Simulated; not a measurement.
# Zr2AgN2: a trial structure relaxed, part 3 of 4

The task: take a trial cell of Zr2AgN2 to zero force and stress.

DFT PBE, scalar-relativistic, plane waves, PAW. Earlier steps stand in the parts before.

### 6 Final relaxation

The end of the coarse run is made exact in the group found at a tolerance of 0.06 Å and reduced to its primitive cell.

Input file input.yaml:

```yaml
crystal:
  lattice:
    - [4.3137045096, 0.0, 0.0]
    - [0.0, 4.3137045096, 0.0]
    - [0.0, 0.0, 4.4249814547]
  atoms:
    - { symbol: Zr, position: [0.0, 0.5, 0.5] }
    - { symbol: Zr, position: [0.5, 0.0, 0.5] }
    - { symbol: Ag, position: [0.0, 0.0, 0.0] }
    - { symbol: "N", position: [0.5, 0.5, 0.335829244] }
    - { symbol: "N", position: [0.5, 0.5, 0.664170756] }
basis:
  ecutwfc: 420
kpoints:
  mp_grid: { grid: [10, 10, 8] }
hamiltonian:
  xc: pbe
scf:
  occupations: { method: gaussian, width: 0.1 }
output:
  forces: true
  stress: true
  eigenvalues: true
relax:
  adjacent_minimum: "off"
  f_tol: 0.01
  max_steps: 80
  cell: { stress_tol: 0.05 }
```

The run is started by

```bash
$ dft run input.yaml --threads 1 --pin off --max-ram 2048MiB --backend cpu --events-out ev --progress --plain --runs-dir out
```

Log:

```text
Warning: RAYON_NUM_THREADS=1 ignored (pool sized by the plan → 1); use --threads N
[... 10 set-up lines as earlier in the session ...]
Crystal: 5 atoms, lattice volume = 82.340 Å³
Basis set: ecut = 420 eV, 1607 PW (Γ), exchange–correlation on 60×60×60 points (8 copies of the dense FFT grid, shifted against one another)
Bands: 32, of which v1, the nominal top of the filled ones, is band 27 counted from 1 (26 counted from 0)
[... 1 set-up line as earlier in the session ...]
Space group: P4/mmm (ITA 123), of the structure as read, at distance tolerance 4.4e-5 Å
k-points: 105 of 800
[... 10 set-up lines as earlier in the session ...]
SCF iter   1: F=—  HF=-16727.016546 eV  |F-HF|=—  |Δ(HF+E_count)|=         —  Δρ=7.78e-3  dr2=4.88e-2  ethr=1.77e-3  ⟨swp⟩=4.6  Hψ=12142  notcnv=0
preconditioner: auto → Kerker (q_TF=auto, 2.535 Å⁻¹)  [metal: Δε(μ)=0.006 eV  Ē_g=7.288 eV  σ=0.100 eV  W_gap=0.03  n_scr=26 (ndim 8)  ℏωp=22.0 eV  f_vac=0.000  D(μ)=2.98/eV (n_scr^D=26)]
SCF iter   2: F=—  HF=-16727.009372 eV  |F-HF|=—  |Δ(HF+E_count)|=   7.17e-3  Δρ=4.62e-3  dr2=2.01e-2  ethr=9.21e-5  ⟨swp⟩=1.0  Hψ=4201  notcnv=0  defer=1
SCF iter   3: F=—  HF=-16727.004725 eV  |F-HF|=—  |Δ(HF+E_count)|=   4.65e-3  Δρ=9.17e-4  dr2=1.19e-3  ethr=3.79e-5  ⟨swp⟩=3.0  Hψ=5608  notcnv=0  defer=1
SCF iter   4: F=—  HF=-16727.004607 eV  |F-HF|=—  |Δ(HF+E_count)|=   1.17e-4  Δρ=5.51e-4  dr2=2.72e-4  ethr=2.24e-6  ⟨swp⟩=2.0  Hψ=4535  notcnv=0  defer=1
SCF iter   5: F=—  HF=-16727.004586 eV  |F-HF|=—  |Δ(HF+E_count)|=   2.11e-5  Δρ=1.67e-4  dr2=3.64e-5  ethr=5.14e-7  ⟨swp⟩=2.0  Hψ=4743  notcnv=0  defer=1
SCF iter   6: F=—  HF=-16727.004484 eV  |F-HF|=—  |Δ(HF+E_count)|=   1.02e-4  Δρ=1.11e-4  dr2=1.12e-5  ethr=6.87e-8  ⟨swp⟩=2.0  Hψ=4781  notcnv=0  defer=1
SCF iter   7: F=—  HF=-16727.004484 eV  |F-HF|=—  |Δ(HF+E_count)|=   2.86e-7  Δρ=2.68e-5  dr2=7.76e-7  ethr=2.12e-8  ⟨swp⟩=2.0  Hψ=4640  notcnv=0  defer=1
SCF iter   8: F=-16727.004484 eV  HF=-16727.004484 eV  |F-HF|=4.78e-9  |Δ(HF+E_count)|=   2.70e-7  Δρ=7.74e-6  dr2=5.30e-8  ethr=1.89e-10  ⟨swp⟩=6.0  Hψ=14492  notcnv=0
SCF 1 converged in 8 iterations: F = -16727.004484 eV  dr2 = 5.30e-8
relax step   1: F+E_penalty+E_count = -16727.00448392 eV  Δ(F+E_penalty+E_count) = +0.000e0 eV  max|allowed force component| = 1.646e-1 eV/Å  Δτ_max = 0.0000 Å  P = -0.227 GPa  Ω = 82.340 Å³  (8 SCF iters, dr2 threshold 1.00e-7 eV, accepted)
Crystal: 5 atoms, lattice volume = 81.552 Å³
Basis set: ecut = 420 eV, 1591 PW (Γ), exchange–correlation on 60×60×60 points (8 copies of the dense FFT grid, shifted against one another)
[... 2 set-up lines as earlier in the session ...]
iter 1 solved again at ethr=7.04e-6 eV; its pass at ethr=3.10e-3 eV (dr2=3.73e-3 eV) is discarded
SCF iter   1: F=—  HF=-16727.007634 eV  |F-HF|=—  |Δ(HF+E_count)|=         —  Δρ=1.80e-3  dr2=3.56e-3  ethr=7.04e-6  ⟨swp⟩=1.5  Hψ=17402  notcnv=0
preconditioner: auto → Kerker (q_TF=auto, 2.539 Å⁻¹)  [metal: Δε(μ)=0.016 eV  Ē_g=7.270 eV  σ=0.100 eV  W_gap=0.09  n_scr=26 (ndim 8)  ℏωp=22.1 eV  f_vac=0.000  D(μ)=3.11/eV (n_scr^D=26)]
SCF iter   2: F=—  HF=-16727.006972 eV  |F-HF|=—  |Δ(HF+E_count)|=   6.63e-4  Δρ=6.32e-4  dr2=3.54e-4  ethr=6.72e-6  ⟨swp⟩=2.0  Hψ=4383  notcnv=0
SCF iter   3: F=—  HF=-16727.006833 eV  |F-HF|=—  |Δ(HF+E_count)|=   1.38e-4  Δρ=3.36e-4  dr2=1.17e-4  ethr=6.68e-7  ⟨swp⟩=1.4  Hψ=3596  notcnv=0
SCF iter   4: F=—  HF=-16727.006822 eV  |F-HF|=—  |Δ(HF+E_count)|=   1.17e-5  Δρ=1.24e-4  dr2=1.84e-5  ethr=2.20e-7  ⟨swp⟩=2.2  Hψ=4944  notcnv=0
SCF iter   5: F=—  HF=-16727.006820 eV  |F-HF|=—  |Δ(HF+E_count)|=   1.55e-6  Δρ=4.96e-5  dr2=3.90e-6  ethr=3.47e-8  ⟨swp⟩=2.0  Hψ=4708  notcnv=0
SCF iter   6: F=—  HF=-16727.006820 eV  |F-HF|=—  |Δ(HF+E_count)|=   2.95e-7  Δρ=2.31e-5  dr2=5.22e-7  ethr=7.35e-9  ⟨swp⟩=2.0  Hψ=4727  notcnv=0
SCF iter   7: F=-16727.006820 eV  HF=-16727.006820 eV  |F-HF|=2.20e-8  |Δ(HF+E_count)|=   1.24e-8  Δρ=5.40e-6  dr2=3.96e-8  ethr=9.43e-10  ⟨swp⟩=4.1  Hψ=10526  notcnv=0
SCF 2 converged in 7 iterations: F = -16727.006820 eV  dr2 = 3.96e-8
relax step   2: F+E_penalty+E_count = -16727.00682038 eV  Δ(F+E_penalty+E_count) = -2.336e-3 eV  max|allowed force component| = 9.900e-2 eV/Å  Δτ_max = 0.0072 Å  P = +0.388 GPa  Ω = 81.552 Å³  energy of the carried Pulay correction = +1.087e-3 eV  (7 SCF iters, dr2 threshold 5.00e-7 eV, accepted)
Crystal: 5 atoms, lattice volume = 81.716 Å³
iter 1 solved again at ethr=2.02e-7 eV; its pass at ethr=3.10e-3 eV (dr2=1.07e-4 eV) is discarded
SCF iter   1: F=—  HF=-16727.007023 eV  |F-HF|=—  |Δ(HF+E_count)|=         —  Δρ=3.03e-4  dr2=1.28e-4  ethr=2.02e-7  ⟨swp⟩=2.0  Hψ=16382  notcnv=0
preconditioner: auto → Kerker (q_TF=auto, 2.538 Å⁻¹)  [metal: Δε(μ)=0.008 eV  Ē_g=7.285 eV  σ=0.100 eV  W_gap=0.05  n_scr=26 (ndim 8)  ℏωp=22.1 eV  f_vac=0.000  D(μ)=3.15/eV (n_scr^D=26)]
SCF iter   2: F=—  HF=-16727.006910 eV  |F-HF|=—  |Δ(HF+E_count)|=   1.14e-4  Δρ=1.07e-4  dr2=1.73e-5  ethr=2.02e-7  ⟨swp⟩=2.0  Hψ=4422  notcnv=0
SCF iter   3: F=—  HF=-16727.006906 eV  |F-HF|=—  |Δ(HF+E_count)|=   3.38e-6  Δρ=5.28e-5  dr2=4.66e-6  ethr=3.27e-8  ⟨swp⟩=1.8  Hψ=3589  notcnv=0
SCF iter   4: F=—  HF=-16727.006905 eV  |F-HF|=—  |Δ(HF+E_count)|=   9.53e-7  Δρ=1.93e-5  dr2=5.24e-7  ethr=8.79e-9  ⟨swp⟩=2.1  Hψ=4787  notcnv=0
SCF iter   5: F=-16727.006905 eV  HF=-16727.006905 eV  |F-HF|=4.53e-8  |Δ(HF+E_count)|=   3.57e-8  Δρ=1.01e-5  dr2=1.30e-7  ethr=9.43e-10  ⟨swp⟩=4.0  Hψ=10441  notcnv=0
SCF 3 converged in 5 iterations: F = -16727.006905 eV  dr2 = 1.30e-7
relax step   3: F+E_penalty+E_count = -16727.00690521 eV  Δ(F+E_penalty+E_count) = -8.483e-5 eV  max|allowed force component| = 5.895e-2 eV/Å  Δτ_max = 0.0003 Å  P = +0.112 GPa  Ω = 81.716 Å³  energy of the carried Pulay correction = +8.605e-4 eV  (5 SCF iters, dr2 threshold 5.00e-7 eV, accepted)
Crystal: 5 atoms, lattice volume = 81.758 Å³
iter 1 solved again at ethr=4.63e-8 eV; its pass at ethr=3.10e-3 eV (dr2=2.45e-5 eV) is discarded
SCF iter   1: F=—  HF=-16727.007046 eV  |F-HF|=—  |Δ(HF+E_count)|=         —  Δρ=2.36e-4  dr2=2.40e-5  ethr=4.63e-8  ⟨swp⟩=2.1  Hψ=15910  notcnv=0
preconditioner: auto → Kerker (q_TF=auto, 2.538 Å⁻¹)  [metal: Δε(μ)=0.005 eV  Ē_g=7.278 eV  σ=0.100 eV  W_gap=0.03  n_scr=26 (ndim 8)  ℏωp=22.1 eV  f_vac=0.000  D(μ)=3.14/eV (n_scr^D=26)]
SCF iter   2: F=—  HF=-16727.006954 eV  |F-HF|=—  |Δ(HF+E_count)|=   9.20e-5  Δρ=1.16e-4  dr2=6.66e-6  ethr=4.52e-8  ⟨swp⟩=2.0  Hψ=4772  notcnv=0
SCF iter   3: F=—  HF=-16727.006953 eV  |F-HF|=—  |Δ(HF+E_count)|=   1.09e-6  Δρ=4.99e-5  dr2=1.34e-6  ethr=1.26e-8  ⟨swp⟩=1.9  Hψ=3664  notcnv=0
SCF iter   4: F=-16727.006953 eV  HF=-16727.006953 eV  |F-HF|=5.97e-8  |Δ(HF+E_count)|=   3.23e-7  Δρ=8.00e-6  dr2=9.02e-8  ethr=4.10e-10  ⟨swp⟩=3.0  Hψ=13229  notcnv=0
SCF 4 converged in 4 iterations: F = -16727.006953 eV  dr2 = 9.02e-8
relax step   4: F+E_penalty+E_count = -16727.00695281 eV  Δ(F+E_penalty+E_count) = -4.760e-5 eV  max|allowed force component| = 9.911e-3 eV/Å  Δτ_max = 0.0012 Å  P = -0.015 GPa  Ω = 81.758 Å³  energy of the carried Pulay correction = +8.012e-4 eV  (4 SCF iters, dr2 threshold 2.17e-7 eV, accepted)
Initial wavefunctions: pseudopotential atomic-orbital guess (no wavefunctions were taken with the density)
iter 1 solved again at ethr=1.86e-7 eV; its pass at ethr=3.10e-3 eV (dr2=9.84e-5 eV) is discarded
SCF iter   1: F=—  HF=-16727.006345 eV  |F-HF|=—  |Δ(HF+E_count)|=         —  Δρ=2.90e-5  dr2=1.37e-7  ethr=1.86e-7  ⟨swp⟩=3.1  Hψ=20180  notcnv=0
preconditioner: auto → Kerker (q_TF=auto, 2.538 Å⁻¹)  [metal: Δε(μ)=0.005 eV  Ē_g=7.277 eV  σ=0.100 eV  W_gap=0.03  n_scr=26 (ndim 8)  ℏωp=22.1 eV  f_vac=0.000  D(μ)=3.14/eV (n_scr^D=26)]
SCF iter   2: F=—  HF=-16727.006257 eV  |F-HF|=—  |Δ(HF+E_count)|=   8.76e-5  Δρ=1.51e-5  dr2=5.90e-8  ethr=2.58e-10  ⟨swp⟩=3.0  Hψ=6970  notcnv=0
SCF iter   3: F=—  HF=-16727.006258 eV  |F-HF|=—  |Δ(HF+E_count)|=   5.87e-8  Δρ=3.61e-6  dr2=7.78e-9  ethr=1.11e-10  ⟨swp⟩=2.0  Hψ=4759  notcnv=0
SCF iter   4: F=—  HF=-16727.006258 eV  |F-HF|=—  |Δ(HF+E_count)|=   1.02e-9  Δρ=1.24e-6  dr2=1.01e-9  ethr=1.47e-11  ⟨swp⟩=2.1  Hψ=5865  notcnv=0
SCF iter   5: F=—  HF=-16727.006258 eV  |F-HF|=—  |Δ(HF+E_count)|=  3.02e-10  Δρ=4.32e-7  dr2=2.89e-10  ethr=1.90e-12  ⟨swp⟩=2.0  Hψ=4728  notcnv=0
SCF iter   6: F=-16727.006258 eV  HF=-16727.006258 eV  |F-HF|=2.18e-11  |Δ(HF+E_count)|=  4.73e-11  Δρ=2.73e-7  dr2=4.76e-11  ethr=1.00e-12  ⟨swp⟩=3.0  Hψ=12498  notcnv=0
SCF 5 converged in 6 iterations: F = -16727.006258 eV  dr2 = 4.76e-11
relax step   5: F+E_penalty+E_count = -16727.00625751 eV  Δ(F+E_penalty+E_count) = +6.953e-4 eV  max|allowed force component| = 9.437e-3 eV/Å  Δτ_max = 0.0000 Å  P = -0.026 GPa  Ω = 81.758 Å³  stress off target by 3.82e-2 GPa  SCF on the basis re-selected at this cell (its energy is not comparable with the rows above)  (6 SCF iters)
basis re-selected at this cell: Δ(F+E_penalty+E_count) = +6.953e-4 eV, ΔP = -0.011 GPa vs the last step (what re-selecting the basis moved, of the pressure what is left beyond the Pulay correction that the steps carried, after the strain that the cell walked since its last selection, with what the two solves' SCF thresholds leave and, on support functions, any second-order correction that the steps lacked; it is no measure of the basis error at this ecutwfc). This SCF's stress stands 3.82e-2 GPa from its target on what of the cell is left free (relax.cell.stress_tol is 5.00e-2 GPa) and its largest allowed force component is 9.44e-3 eV/Å (relax.f_tol is 1.00e-2 eV/Å): within both
SCF converged after 6 iterations
Free energy (F): -16727.006258 eV
Harris-Foulkes:  -16727.006258 eV  (|F-HF|=2.18e-11)
Internal energy: -16726.990549 eV  (E = F + TS)
E sigma→0 (E₀):  -16726.998403 eV
Entropy (-TS):   -0.015708 eV (-3.142 meV/atom)
Fermi energy:    13.086599 eV
--- Per-component energies (eV) ---
  E_band       = -511.535628
  E_kinetic    = 1454.890746
  E_local      = -4593.494755  (includes V_loc(G=0)·N_el)
  E_nonlocal   = 328.180856
  E_hartree    = 1838.504550
  E_xc         = -629.338947
  E_vxc        = -770.776176  (∫ρ·V_xc dr)
  E_paw        = -10061.967888  (= ΣΔE_a)
  E_vpaw       = -607.346088  (= ΣTr[D̂ρ^β])
  E_aug_tail   = 0.000527  (compensation charges beyond the density's cutoff)
  E_ewald      = -5063.765638
  E_smearing   = -0.015708  (= −TS)
  E_closure    = 0.000000  (closes the sum)
  Σ components = -16727.006258   (vs F -16727.006258, Δ=0.00e0)
--- Forces (eV/Å), atoms counted from 1 ---
  atom   1  Zr     0.00000000     0.00000000     0.00000000
  atom   2  Zr     0.00000000     0.00000000     0.00000000
  atom   3  Ag     0.00000000    -0.00000000     0.00000000
  atom   4  N      0.00000000     0.00000000    -0.00943692
  atom   5  N      0.00000000     0.00000000     0.00943692
  max |Σ_I F_I| component: 1.73e-18 eV/Å
--- Stress (GPa, compression-positive) ---
       -0.038222       0.000000       0.000000
        0.000000      -0.038222       0.000000
        0.000000       0.000000      -0.000769
  P = ⅓ Tr σ = -0.0257 GPa (-0.257 kbar)
--- Band table (eV; the first three rows and the last of 105) ---
  k-point 0: bands = ["-79.3209", "-42.8133", "-42.7646", "-42.7646", "-36.1976", "-36.0176", "-14.5775", "-14.5775", "-14.3445", "-14.1292", "-13.8328", "-13.8328", "-6.6065", "2.6699", "6.4082", "7.4207", "7.8147", "7.8147", "8.0160", "8.4185", "8.4185", "8.4305", "9.9699", "10.3958", "10.3958", "11.4152", "13.0830", "15.0042", "15.7206", "15.7206", "16.8759", "16.8825"]
  k-point 1: bands = ["-79.3209", "-42.8133", "-42.7646", "-42.7646", "-36.1975", "-36.0175", "-14.5774", "-14.5774", "-14.3484", "-14.1316", "-13.8328", "-13.8328", "-6.5993", "2.5527", "6.6670", "7.5281", "7.8540", "7.8540", "8.0482", "8.4457", "8.4457", "8.4475", "9.9703", "10.2856", "10.2856", "11.3875", "12.8856", "15.1006", "15.3687", "15.3687", "16.3345", "16.8790"]
  k-point 2: bands = ["-79.3209", "-42.8135", "-42.7646", "-42.7646", "-36.1970", "-36.0173", "-14.5773", "-14.5773", "-14.3576", "-14.1372", "-13.8329", "-13.8329", "-6.5820", "2.3060", "7.3229", "7.8218", "7.9511", "7.9511", "8.1262", "8.4898", "8.5356", "8.5356", "9.9367", "9.9988", "9.9988", "11.3195", "12.2921", "14.8368", "14.8368", "15.3682", "15.6005", "16.8735"]
  k-point 104: bands = ["-79.3209", "-42.8135", "-42.7649", "-42.7649", "-36.1039", "-36.1039", "-15.1902", "-14.5959", "-14.2459", "-14.2459", "-13.7303", "-13.7143", "-4.8328", "1.3654", "5.7712", "5.7712", "8.0632", "8.0632", "8.3025", "8.4236", "8.5341", "9.0930", "9.8325", "11.4901", "11.4901", "13.4082", "13.4082", "13.5322", "15.7267", "15.7267", "15.9607", "16.0567"]
--- Relaxed structure (4 steps of the walk, 4 accepted, 1 SCFs on fresh bases) ---
  F+E_penalty+E_count = -16727.00625751 eV   max|allowed force component| = 9.437e-3 eV/Å   (the final SCF, on the basis selected at the relaxed cell)
  cell:  # Å, volume = 81.7584 Å³
    - [4.312646157405775, 5.370886761862744e-35, 0.0]
    - [5.9676519576252704e-36, 4.312646157405775, 0.0]
    - [0.0, 0.0, 4.395871440459968]
  atoms:
    - { symbol: Zr, position: [1.141283184646411e-34, 0.5, 0.49999999999999994] }
    - { symbol: Zr, position: [0.5, 1.0185045535353055e-35, 0.49999999999999994] }
    - { symbol: Ag, position: [-2.821118092121079e-34, -3.2412512204543925e-35, 0.0] }
    - { symbol: N, position: [0.5, 0.5, 0.33384505838088846] }
    - { symbol: N, position: [0.5, 0.5, 0.6661549416191115] }
```

Wall time 82 s (1 thread of Arm Neoverse V1, shared host); peak memory 0.5 GiB.

The steps of the relaxation:

```csv
step,energy from step 1 (eV/cell),largest force component (eV/Å),pressure (GPa),volume (Å³)
1,0.0000,0.1646,-0.23,82.34
2,-0.0023,0.0990,0.39,81.55
3,-0.0024,0.0589,0.11,81.72
4,-0.0025,0.0099,-0.02,81.76
5,-0.0018,0.0094,-0.03,81.76
```

Step 1 is the start. Step 5 repeats the geometry before it on a plane-wave basis chosen anew for that cell, so its energy need not be comparable with the rows above.

|  | before | after | change |
| --- | --- | --- | --- |
| a (Å) | 4.314 | 4.313 | 0.0 % |
| b (Å) | 4.314 | 4.313 | 0.0 % |
| c (Å) | 4.425 | 4.396 | -0.7 % |
| volume (Å³/atom) | 16.47 | 16.35 | -0.7 % |
| shortest distance (Å) | 1.453 | 1.461 | +0.5 % |
| space group (0.01 Å) | P4/mmm | P4/mmm | same |

The run keeps the 16 symmetry operations of the start, so it could not have lowered the symmetry.

### 7 Changed: n_extra_bands 16

Input file input.yaml:

```yaml
crystal:
  lattice:
    - [4.3126461574, 0.0, 0.0]
    - [0.0, 4.3126461574, 0.0]
    - [0.0, 0.0, 4.3958714405]
  atoms:
    - { symbol: Zr, position: [0.0, 0.5, 0.5] }
    - { symbol: Zr, position: [0.5, 0.0, 0.5] }
    - { symbol: Ag, position: [0.0, 0.0, 0.0] }
    - { symbol: "N", position: [0.5, 0.5, 0.3338450584] }
    - { symbol: "N", position: [0.5, 0.5, 0.6661549416] }
basis:
  ecutwfc: 420
kpoints:
  mp_grid: { grid: [10, 10, 8] }
hamiltonian:
  xc: pbe
scf:
  occupations: { method: gaussian, width: 0.1 }
  n_extra_bands: 16
output:
  forces: true
  eigenvalues: true
  stress: true
```

The run is started by

```bash
$ dft run input.yaml --threads 1 --pin off --max-ram 2048MiB --backend cpu --events-out ev --progress --plain --runs-dir out
```

Log, cut to the lines that bear on the results:

```text
Warning: RAYON_NUM_THREADS=1 ignored (pool sized by the plan → 1); use --threads N
scf.n_extra_bands = 16 over 27 filled bands (N_el = 53.0): the run solves 43 bands
[...]
[... 4 set-up lines as earlier in the session ...]
[...]
  atom   2  Zr     0.00000000     0.00000000     0.00000000
  atom   3  Ag     0.00000000     0.00000000     0.00000000
  atom   4  N      0.00000000     0.00000000    -0.00939633
  atom   5  N      0.00000000     0.00000000     0.00939633
[...]
--- Stress (GPa, compression-positive) ---
       -0.037337       0.000000       0.000000
        0.000000      -0.037337       0.000000
        0.000000       0.000000      -0.001185
  P = ⅓ Tr σ = -0.0253 GPa (-0.253 kbar)
--- Band table (eV; the first three rows and the last of 105) ---
[...]
```

Run time: 19 s. Hardware: 1 thread of Arm Neoverse V1, shared host; peak memory 0.53 GiB.

```
    run     ending  energy change  pressure (GPa)  gap (eV)  force (eV/Å)  cycles  time
 step 6  converged              0             0.0      0.00          0.01       -  82 s
variant  converged   0.0 meV/atom             0.0      0.00          0.01       7  19 s
```

With the changed band count the energy agrees within 0.5 meV/atom.

### 8 Relaxing again on a mesh for the new cell

Input file input.yaml:

```yaml
crystal:
  lattice:
    - [4.3126461574, 0.0, 0.0]
    - [0.0, 4.3126461574, 0.0]
    - [0.0, 0.0, 4.3958714405]
  atoms:
    - { symbol: Zr, position: [0.0, 0.5, 0.5] }
    - { symbol: Zr, position: [0.5, 0.0, 0.5] }
    - { symbol: Ag, position: [0.0, 0.0, 0.0] }
    - { symbol: "N", position: [0.5, 0.5, 0.3338450584] }
    - { symbol: "N", position: [0.5, 0.5, 0.6661549416] }
basis:
  ecutwfc: 420
kpoints:
  mp_grid: { grid: [10, 10, 10] }
hamiltonian:
  xc: pbe
scf:
  occupations: { method: gaussian, width: 0.1 }
output:
  forces: true
  stress: true
  eigenvalues: true
  write_density: true
  write_potential: true
  elf: true
  volumetric_format: npy
relax:
  adjacent_minimum: "off"
  f_tol: 0.01
  max_steps: 80
  cell: { stress_tol: 0.05 }
```

The run is started by

```bash
$ dft run input.yaml --threads 1 --pin off --max-ram 2048MiB --backend cpu --events-out ev --progress --plain --runs-dir out
```

Log, cut to the lines that bear on the results:

```text
Warning: RAYON_NUM_THREADS=1 ignored (pool sized by the plan → 1); use --threads N
[...]
[... 5 set-up lines as earlier in the session ...]
[...]
Crystal: 5 atoms, lattice volume = 81.758 Å³
[...]
  cell:  # Å, volume = 81.7584 Å³
    - [4.3126461574, 0.0, 0.0]
    - [0.0, 4.3126461574, 0.0]
    - [0.0, 0.0, 4.3958714405]
  atoms:
    - { symbol: Zr, position: [0.0, 0.5000000000000001, 0.5000000000000001] }
    - { symbol: Zr, position: [0.5000000000000001, 0.0, 0.5000000000000001] }
    - { symbol: Ag, position: [0.0, 0.0, 0.0] }
    - { symbol: N, position: [0.5000000000000001, 0.5000000000000001, 0.33384505840000006] }
    - { symbol: N, position: [0.5000000000000001, 0.5000000000000001, 0.6661549416000001] }
```

It took 49 s on 1 thread of Arm Neoverse V1, shared host; peak memory 0.53 GiB.

The steps of the relaxation:

| step | energy from step 1 (eV/cell) | largest force component (eV/Å) | pressure (GPa) | volume (Å³) |
| --- | --- | --- | --- | --- |
| 1 | 0.0000 | 0.0077 | -0.01 | 81.76 |
| 2 | 0.0000 | 0.0077 | -0.01 | 81.76 |

Step 1 is the start. Step 2 repeats the geometry before it on a plane-wave basis chosen anew for that cell, so its energy need not be comparable with the rows above.

|  | before | after | change |
| --- | --- | --- | --- |
| a (Å) | 4.313 | 4.313 | 0.0 % |
| b (Å) | 4.313 | 4.313 | 0.0 % |
| c (Å) | 4.396 | 4.396 | 0.0 % |
| volume (Å³/atom) | 16.35 | 16.35 | 0.0 % |
| shortest distance (Å) | 1.461 | 1.461 | 0.0 % |
| space group (0.01 Å) | P4/mmm | P4/mmm | same |

Forces and stress were held to the start's 16 operations: a distortion of lower symmetry was not tested.

Density in a lattice plane of the grid's cell (edges 4.31 and 4.40 Å, at 0.500 of the third edge), which holds Zr and N.

Ten even steps from '0' (0.04 e/Å³) to '9' (4.03 e/Å³):
```
000000000000000000000000
000000000000000000000000
000000000011111000000000
000000001123332110000000
000000011356665311000000
221100012478887421000112
654211112478887421111245
998531112357775321113589
899742111235553211124799
689852111234443211125898
899742111235553211124799
998531112357775321113589
654211112478887421111245
221100012478887421000112
000000011356665311000000
000000001123332110000000
000000000011111000000000
000000000000000000000000
000000000000000000000000
000000000000000000000000
```
Columns run along the first of these edges and rows up along the second, over one cell in 24 and 20 even steps from the bottom left corner. Atoms in the plane (fractional): Zr at (0.00, 0.50), N at (0.50, 0.33), N at (0.50, 0.67).

ELF in the same plane.

Ten even steps from '0' (0.00) to '9' (0.85):
```
111000000001110000000011
110000112345554321100001
000001246788888764210000
000012468999999986421000
221112589997679998521112
665322489984248998422356
998742369962026996324789
889863247874247874236898
247974124677777642147974
016874113578987531147861
247974124677777642147974
889863247874247874236898
998742369962026996324789
665322489984248998422356
221112589997679998521112
000012468999999986421000
000001246788888764210000
110000112345554321100001
111000000001110000000011
111000000000000000000011
```
Columns run along the first of these edges and rows up along the second, over one cell in 24 and 20 even steps from the bottom left corner. Atoms in the plane (fractional): Zr at (0.00, 0.50), N at (0.50, 0.33), N at (0.50, 0.67).

Both are smooth fields of the valence electrons: close to the nuclei they are not physical.

The highest ELF values outside the cores: 0.87 beside N, off the lines to its neighbours, 0.7 Å from N; 0.78 on the N–N line, 0.7 Å from N; 0.52 between the atoms, 2.0 Å from Ag.

(Continued in part 4 of 4.)
